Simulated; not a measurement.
**AgO: from a guess to a relaxed structure**

Aim: relax a trial structure of AgO and see where it ends.

Computed with an electronic-structure code (DFT PBE, scalar-relativistic, plane waves, PAW, unless a step's input says otherwise).

**1. The structure to begin with**

The structure is trigonal, space group R-3m (No. 166). Conventional cell: a = 3.234 Å, b = 3.234 Å, c = 23.979 Å, α = 90.00°, β = 90.00°, γ = 120.00°. Around Ag (site symmetry 3m) lie 6 O at 2.29 Å. Ag (site symmetry -3m) is surrounded by 6 O at 2.29 Å. O (site symmetry 3m) has 6 Ag at 2.29 Å in its first shell of neighbours. O (site symmetry -3m) has 6 Ag at 2.29 Å in its first shell of neighbours.

Coordinates:

```xyz
6
Lattice="1.6171 0.9336 7.9929 -1.6171 0.9336 7.9929 0.0000 -1.8673 7.9929" Properties=species:S:1:pos:R:3 pbc="T T T"
Ag    0.0000    0.0000    2.6643
Ag    0.0000    0.0000   21.3145
Ag    0.0000    0.0000    0.0000
O     0.0000    0.0000   17.3180
O     0.0000    0.0000   11.9894
O     0.0000    0.0000    6.6608
```

Recipe of the guess: close-packed anion layers stacked ABC|B, with sites between them filled layer by layer (R-3m, No. 166). Its size is a rough estimate.

**2. Probe: one point on a coarse mesh**

input.yaml reads:

```yaml
crystal:
  lattice:
    - [1.61709829, 0.93363214, 7.99294313]
    - [-1.61709829, 0.93363214, 7.99294313]
    - [0.0, -1.86726427, 7.99294313]
  atoms:
    - { symbol: Ag, position: [0.11111111, 0.11111111, 0.11111111] }
    - { symbol: Ag, position: [0.88888889, 0.88888889, 0.88888889] }
    - { symbol: Ag, position: [0.0, 0.0, 0.0] }
    - { symbol: O, position: [0.72222222, 0.72222222, 0.72222222] }
    - { symbol: O, position: [0.5, 0.5, 0.5] }
    - { symbol: O, position: [0.27777778, 0.27777778, 0.27777778] }
basis:
  ecutwfc: 420
kpoints:
  mp_grid: { grid: [6, 6, 6] }
hamiltonian:
  xc: pbe
scf:
  occupations: { method: gaussian, width: 0.1 }
  lower_state_search: "off"
output:
  forces: true
  stress: true
  eigenvalues: true
```

Started as:

```console
$ dft run input.yaml --threads 1 --pin off --max-ram 2560MiB --backend cpu --events-out ev --progress --plain --runs-dir out
```

What it wrote, shortened:

```text
Warning: RAYON_NUM_THREADS=1 ignored (pool sized by the plan → 1); use --threads N
[...]
Pseudopotentials: kind: paw
Pseudopotential: Ag, paw, valence charge 19, recommended cutoff 420 eV (normal), Ag.paw
Pseudopotential: O, paw, valence charge 6, recommended cutoff 420 eV (normal), O.paw
Functional definition: PBE
[...]
Crystal: 6 atoms, lattice volume = 72.405 Å³
Basis set: ecut = 420 eV, 1437 PW (Γ), FFT grids on a1−a3, a2−a3, a3, exchange–correlation on 48×48×120 points (8 copies of the dense FFT grid, shifted against one another)
Bands: 45, of which v1, the nominal top of the filled ones, is band 38 counted from 1 (37 counted from 0)
Symmetry: 12 space group operations
[...]
SCF converged after 8 iterations
Free energy (F): -24465.711176 eV
[...]
E sigma→0 (E₀):  -24465.701304 eV
Entropy (-TS):   -0.019744 eV (-3.291 meV/atom)
Fermi energy:    13.791483 eV
[...]
--- Forces (eV/Å), atoms counted from 1 ---
  atom   1  Ag    -0.00000000     0.00000000     0.65575319
  atom   2  Ag     0.00000000    -0.00000000    -0.65575319
  atom   3  Ag    -0.00000000     0.00000000     0.00000000
  atom   4  O     -0.00000000     0.00000000     0.04518443
  atom   5  O      0.00000000    -0.00000000    -0.00000000
  atom   6  O      0.00000000    -0.00000000    -0.04518443
[...]
--- Stress (GPa, compression-positive) ---
        8.516926      -0.000000       0.000000
       -0.000000       8.516926       0.000000
        0.000000       0.000000      17.305679
  P = ⅓ Tr σ = 11.4465 GPa (114.465 kbar)
--- Band table (eV; the first three rows and the last of 32) ---
[...]
```

Run time: 8.8 s. Hardware: 1 thread of Arm Neoverse N1, shared host; peak memory 0.36 GiB.

Read-out: pressure 11.4 GPa, largest force 0.66 eV/Å, gap on this mesh none (metal). A guess like this is first relaxed loosely on the coarse mesh.

**3. Spin check on a coarse mesh**

input.yaml, as its differences from that of step 2:

```diff
@@ -6,5 +6,5 @@
   atoms:
-    - { symbol: Ag, position: [0.11111111, 0.11111111, 0.11111111] }
-    - { symbol: Ag, position: [0.88888889, 0.88888889, 0.88888889] }
-    - { symbol: Ag, position: [0.0, 0.0, 0.0] }
+    - { symbol: Ag, position: [0.11111111, 0.11111111, 0.11111111], spin: 1.0 }
+    - { symbol: Ag, position: [0.88888889, 0.88888889, 0.88888889], spin: 1.0 }
+    - { symbol: Ag, position: [0.0, 0.0, 0.0], spin: 1.0 }
     - { symbol: O, position: [0.72222222, 0.72222222, 0.72222222] }
@@ -25 +25,4 @@
   eigenvalues: true
+  populations: true
+magnetization:
+  spin_polarized: true
```

Started as:

```console
$ dft run input.yaml --threads 1 --pin off --max-ram 2560MiB --backend cpu --events-out ev --progress --plain --runs-dir out
```

What it wrote, shortened:

```text
[...]
SCF converged after 19 iterations
Magnetization: -0.0000 μB (37.5000 up, 37.5000 down)
Absolute magnetization: 0.0000 μB (∫|ρ↑−ρ↓|, with the PAW one-centre terms)
Spin contamination: 0.0000 ħ² per cell (⟨S²⟩ above its minimum at these occupations)
[...]
        0.000000       0.000000      17.306071
  P = ⅓ Tr σ = 11.4468 GPa (114.468 kbar)
--- Band table (eV; the first three rows and the last of 64) ---
[...]
--- Löwdin populations: 6 sites ---
  site symbol       q [e]    m [muB]
     0     Ag     18.0599    -0.0000
     1     Ag     18.0599    -0.0000
     2     Ag     18.0630    -0.0000
     3      O      6.8307     0.0000
     4      O      6.8457     0.0000
     5      O      6.8307     0.0000
  spilling = 0.004135 (of n_electrons = 75.000000)
```

Wall time 41 s (1 thread of Arm Neoverse N1, shared host); peak memory 0.42 GiB.

Per atom:

```csv
atom,Löwdin electrons
Ag1,18.06
Ag2,18.06
Ag3,18.06
O4,6.83
O5,6.85
O6,6.83
```

The Löwdin counts miss 0.31 of the 75 electrons, which the atomic orbitals do not span, so they are no charges.

The same cell is solved with trial moments on Ag. The largest site moment that stays is 0.00 μB and the cell's total 0.00 μB. The workflow keeps spin only above 0.25 μB on a site, so the next run goes without spin.

(Part 1 of 4 ends here.)
